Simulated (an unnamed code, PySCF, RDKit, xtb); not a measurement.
# Isomers of C2H10AlClOSi, a sample narrowed down

Which of a sample of isomers of C2H10AlClOSi is the most stable in the gas at 298.15 K, and what are its properties? The sample is small against all isomers, and the most stable one of this formula need not be in it.

The funnel: GFN2-xTB relaxations, single points with a density functional, relaxations at PBE0-D4/def2-SVP, harmonic vibrations (at GFN2-xTB), and a last energy at a higher level. All values are calculated.

4 further runs of the same task are left out: 4 set aside as unsound or not needed.

## 1. Possible bonding patterns

Isomers were drawn by moving bonds and hydrogen atoms under normal valences; this is a sample, not all of them. O–O, O–halogen and N–halogen bonds and N–N–N chains are not drawn. That gives 12 candidates. 16 further drawn patterns joined in a later round (c146, c084, c607, c403, c531, c469, c269, c139 and others).

| label | SMILES | spin |
| --- | --- | --- |
| c006 | C[C@@H]([OH+][SiH3])[AlH2-][Cl] | singlet |
| c031 | C[SiH2][OH+][Al@H-]([CH3])[Cl] | singlet |
| c257 | [CH3][Al-]([CH3])([Cl])[OH+][SiH3] | singlet |
| c300 | [CH3][Al@-]([OH2+])([Cl])[CH2][SiH3] | singlet |
| c302 | [AlH3-][CH2][OH+][SiH2]CCl | singlet |
| c324 | [SiH3][OH+][CH2][AlH2-][CH2]Cl | singlet |
| c406 | [CH3][Al@H-]([CH2]Cl)[OH+][SiH3] | singlet |
| c474 | [CH3][Al@H-]([Cl])[CH2][OH+][SiH3] | singlet |
| c713 | [OH2+][SiH2][CH2][AlH2-][CH2]Cl | singlet |
| c844 | [SiH3][OH+][AlH2-][CH2]CCl | singlet |
| c875 | [AlH3-][OH+][SiH2]CCCl | singlet |
| c911 | [CH3][Al@H-]([CH2]Cl)[SiH2][OH2+] | singlet |

Candidates are built by distance geometry, with a force field where one applies, in up to four conformers (letters a to d).

## 2. First filter: tight binding

All 78 starts are relaxed the same way. One of them, c490a (drawn by moving bonds of c006d, generation 2, embedded by distance geometry and UFF), in full:

Contents of start.xyz:

```xyz
16
c490a
C      1.700660    -0.293209    -1.124758
C      0.679426     0.325306    -0.125197
Al     0.783776     2.348628    -0.195405
Cl    -0.091056     3.022046    -2.099477
O      1.627685    -1.728422    -0.997425
Si     2.802526    -2.404343    -2.113498
H      4.151501    -1.958800    -1.759084
H      2.483742    -1.947282    -3.495294
H      2.689740    -3.831268    -2.052121
H      0.728282    -1.973916    -1.374661
H      1.381512     0.053473    -2.125399
H      2.725690     0.055738    -0.893056
H      0.998598    -0.003317     0.925081
H     -0.344191     0.002909    -0.322270
H      2.290879     2.819355    -0.040798
H     -0.128659     2.909364     1.032604
```

On the command line:

```console
xtb start.xyz --gfn 2 --opt
```

Standard output, shortened:

```text
* xtb version 6.7.1
[...]
          :  # basis functions                  52          :
[...]
          :  # electrons                        38          :
[...]
          :  Hamiltonian                  GFN2-xTB          :
[...]
          :  net charge                          0          :
          :  unpaired electrons                  0          :
[...]
   *** convergence criteria satisfied after 15 iterations ***
[...]
   *** GEOMETRY OPTIMIZATION CONVERGED AFTER 60 ITERATIONS ***
[...]
   *** convergence criteria satisfied after 3 iterations ***
[...]
         ::                     SUMMARY                     ::
         :::::::::::::::::::::::::::::::::::::::::::::::::::::
         :: total energy             -20.883706150290 Eh    ::
         :: gradient norm              0.000737062636 Eh/a0 ::
         :: HOMO-LUMO gap              3.550605756404 eV    ::
         ::.................................................::
         :: SCC energy               -21.090730800776 Eh    ::
         :: -> isotropic ES            0.071544417289 Eh    ::
         :: -> anisotropic ES          0.007402087106 Eh    ::
         :: -> anisotropic XC          0.004901818526 Eh    ::
         :: -> dispersion             -0.010796247104 Eh    ::
         :: repulsion energy           0.207024650486 Eh    ::
         :: add. restraining           0.000000000000 Eh    ::
         :: total charge              -0.000000000000 e     ::
         :::::::::::::::::::::::::::::::::::::::::::::::::::::
[...]
        19        2.0000           -0.3961790             -10.7806 (HOMO)
        20                         -0.2656967              -7.2300 (LUMO)
[...]
          | TOTAL ENERGY              -20.883706150290 Eh   |
          | GRADIENT NORM               0.000737062636 Eh/α |
          | HOMO-LUMO GAP               3.550605756404 eV   |
           -------------------------------------------------
[...]
```

Hardware: 2 threads of Intel Xeon 6975P-C (Granite Rapids), shared host.

## 3. What the search left

78 of the 78 relaxations converged; the search merged 4 into others by its test of bonds and energy. 74 distinct structures remain, the lowest 22 here:

| label | start | SMILES after | spin | energy (kcal/mol) | note |
| --- | --- | --- | --- | --- | --- |
| c469b | drawn | C[CH2][AlH-]([Cl])[OH+][SiH3] | singlet | 0.0 |  |
| c031c | drawn | C[SiH2][OH+][Al@H-]([CH3])[Cl] | singlet | 0.7 |  |
| c469a | drawn | C[CH2][AlH-]([Cl])[OH+][SiH3] | singlet | 1.1 |  |
| c031b | drawn | C[SiH2][OH+][Al@H-]([CH3])[Cl] | singlet | 1.5 |  |
| c031a | drawn | C[SiH2][OH+][Al@H-]([CH3])[Cl] | singlet | 1.8 |  |
| c031d | drawn | C[SiH2][OH+][Al@H-]([CH3])[Cl] | singlet | 1.9 |  |
| c248b | drawn | [CH4].[Cl][AlH]1[CH2][SiH2][OH]1 ‡ | singlet | 5.6 | fell apart |
| c346a | drawn | CC[SiH](Cl)[OH+][AlH3-] | singlet | 7.6 |  |
| c346b | drawn | [CH3][CH2][SiH]([Cl])[O]1[H][AlH3]1 ‡ | singlet | 10.0 | bonds changed |
| c257b | drawn | [CH3][Al-]([CH3])([Cl])[OH+][SiH3] | singlet | 11.7 |  |
| c257c | drawn | [CH3][Al-]([CH3])([Cl])[OH+][SiH3] | singlet | 11.8 |  |
| c777b | drawn | C[CH2][AlH2-][OH+][SiH2]Cl | singlet | 20.4 |  |
| c474d | drawn | [CH4].[SiH3][O][CH2][AlH][Cl] ‡ | singlet | 20.4 | fell apart |
| c777a | drawn | C[CH2][AlH2-][OH+][SiH2]Cl | singlet | 20.9 |  |
| c069a | drawn | [CH3][CH]1[Cl][AlH2]1[OH][SiH3] ‡ | singlet | 32.4 | bonds changed |
| c844d | drawn | [SiH3][O]1[H][AlH2]12[CH2][CH2][Cl]2 ‡ | singlet | 33.4 | bonds changed |
| c069b | drawn | [CH3][CH]1[Cl][AlH2]1[OH][SiH3] ‡ | singlet | 33.4 | bonds changed |
| c490a | drawn | [AlH2][Cl].[CH2][CH2].[OH][SiH3] ‡ | singlet | 33.7 | fell apart |
| c875a | drawn | [AlH3-][OH+][SiH2]CCCl | singlet | 34.6 |  |
| c875c | drawn | [AlH3-][OH+][SiH2]CCCl | singlet | 36.6 |  |
| c548b | drawn | [AlH3-][OH+]CC[SiH2]Cl | singlet | 38.3 |  |
| c548a | drawn | [AlH3-][OH+]CC[SiH2]Cl | singlet | 39.2 |  |

‡ marks the bonded skeleton alone, with all bonds drawn single: no Lewis structure was assigned that passes a check against the bond lengths.

## 4. Single points on the low minima

A choice of the minima (the low ones first, few conformers of a pattern, up to a cap) and the lowest that fell apart get a single point at r2SCAN-D4/def2-SVP on the tight-binding geometry, and one at HF/STO-3G for comparison. Some singlets are also tried as triplets at the same geometry (label ending in t). Within 30 kcal/mol but not screened, among others: c031a, c031d. The first, c257b:

Contents of input.yaml:

```yaml
crystal:
  periodic: [false, false, false]
  atoms:
    - symbol: C
      position_ang: [0.489624, 1.446187, 2.189180]
    - symbol: C
      position_ang: [-1.113450, -1.668583, 2.121060]
    - symbol: Al
      position_ang: [-0.406529, -0.036869, 1.193405]
    - symbol: Cl
      position_ang: [-1.387007, 0.451948, -0.565685]
    - symbol: O
      position_ang: [1.196891, -0.915448, 0.294107]
    - symbol: Si
      position_ang: [2.840417, -1.163393, 0.332484]
    - symbol: H
      position_ang: [-0.240593, 2.138462, 2.619978]
    - symbol: H
      position_ang: [1.089648, 1.085662, 3.028332]
    - symbol: H
      position_ang: [1.152010, 2.061163, 1.570675]
    - symbol: H
      position_ang: [-0.430638, -2.061913, 2.878543]
    - symbol: H
      position_ang: [-2.042901, -1.440407, 2.651277]
    - symbol: H
      position_ang: [-1.355729, -2.505145, 1.455584]
    - symbol: H
      position_ang: [0.713648, -1.296637, -0.444658]
    - symbol: H
      position_ang: [3.251140, -0.465791, 1.537208]
    - symbol: H
      position_ang: [3.374180, -0.602162, -0.907029]
    - symbol: H
      position_ang: [3.026443, -2.613316, 0.388517]
basis:
  gaussian:
    orbitals: def2-SVP
hamiltonian:
  xc: {name: r2SCAN}
  dispersion: d4
scf:
  lower_state_search: off
output:
  orbitals: {seedname: orbitals}
```

On the command line:

```console
dft run input.yaml --threads 2 --pin off --max-ram 6090MiB --events-out events.jsonl --progress --plain --runs-dir runs
```

Standard output, shortened:

```text
Warning: RAYON_NUM_THREADS=2 ignored (pool sized by the plan → 2); use --threads N
Functional definition: r2SCAN
  name "r2SCAN"
[...]
1623 factors; their error is unknown
[...]
mean field -31268.81241778 eV, -1149.1076615913 hartree, gradient 2.9e-6 eV, S^2 0.000000; 0 other end points of the search recorded, 0 dependent functions left out
reference -31268.81243096 eV, -1149.1076620757 hartree; 37, 37 occupied and 109, 109 virtual orbitals, 1623 factors
Total energy: -31268.91700614 eV, -1149.1115051426 hartree
Checks for a lower state left out: stability, starts, cluster_reference, orbital_swaps, neighbouring_geometries, increment
```

Wall time 1.9 s (2 threads of Intel Xeon 6975P-C (Granite Rapids), shared host); peak memory 0.21 GiB.

Relative energies in kcal/mol, each column from its lowest structure that stays in one piece:

| label | SMILES | spin | GFN2-xTB | HF/STO-3G | r2SCAN-D4/def2-SVP |
| --- | --- | --- | --- | --- | --- |
| c031c | C[SiH2][OH+][Al@H-]([CH3])[Cl] | singlet | 0.7 | 0.0 | 0.0 |
| c257b | [CH3][Al-]([CH3])([Cl])[OH+][SiH3] | singlet | 11.7 | 1.7 | 4.4 |
| c031b | C[SiH2][OH+][Al@H-]([CH3])[Cl] | singlet | 1.5 | 3.8 | 5.0 |
| c257c | [CH3][Al-]([CH3])([Cl])[OH+][SiH3] | singlet | 11.8 | 3.9 | 5.8 |
| c248b | [CH4].[Cl][AlH]1[CH2][SiH2][OH]1 ‡ | singlet | 5.6 | 17.4 | 5.8 |
| c469a | C[CH2][AlH-]([Cl])[OH+][SiH3] | singlet | 1.1 | 17.8 | 19.2 |
| c469b | C[CH2][AlH-]([Cl])[OH+][SiH3] | singlet | 0.0 | 22.6 | 22.6 |
| c346a | CC[SiH](Cl)[OH+][AlH3-] | singlet | 7.6 | 58.4 | 31.7 |
| c346b | [CH3][CH2][SiH]([Cl])[O]1[H][AlH3]1 ‡ | singlet | 10.0 | 73.5 | 38.9 |
| c777a | C[CH2][AlH2-][OH+][SiH2]Cl | singlet | 20.9 | 60.0 | 40.7 |
| c777b | C[CH2][AlH2-][OH+][SiH2]Cl | singlet | 20.4 | 66.4 | 41.9 |
| c257bt | [CH3][Al-]([CH3])([Cl])[OH+][SiH3] | triplet | – | – | 139.6 |
| c031ct | C[SiH2][OH+][Al@H-]([CH3])[Cl] | triplet | – | – | 142.4 |

‡ marks the bonded skeleton alone, with all bonds drawn single: no Lewis structure was assigned that passes a check against the bond lengths.

Measured from c031c, GFN2-xTB misplaces c346b by 30 kcal/mol against r2SCAN-D4/def2-SVP, so minima dropped on its energies alone could hide the lowest isomer.

[end of part 1 of 4]
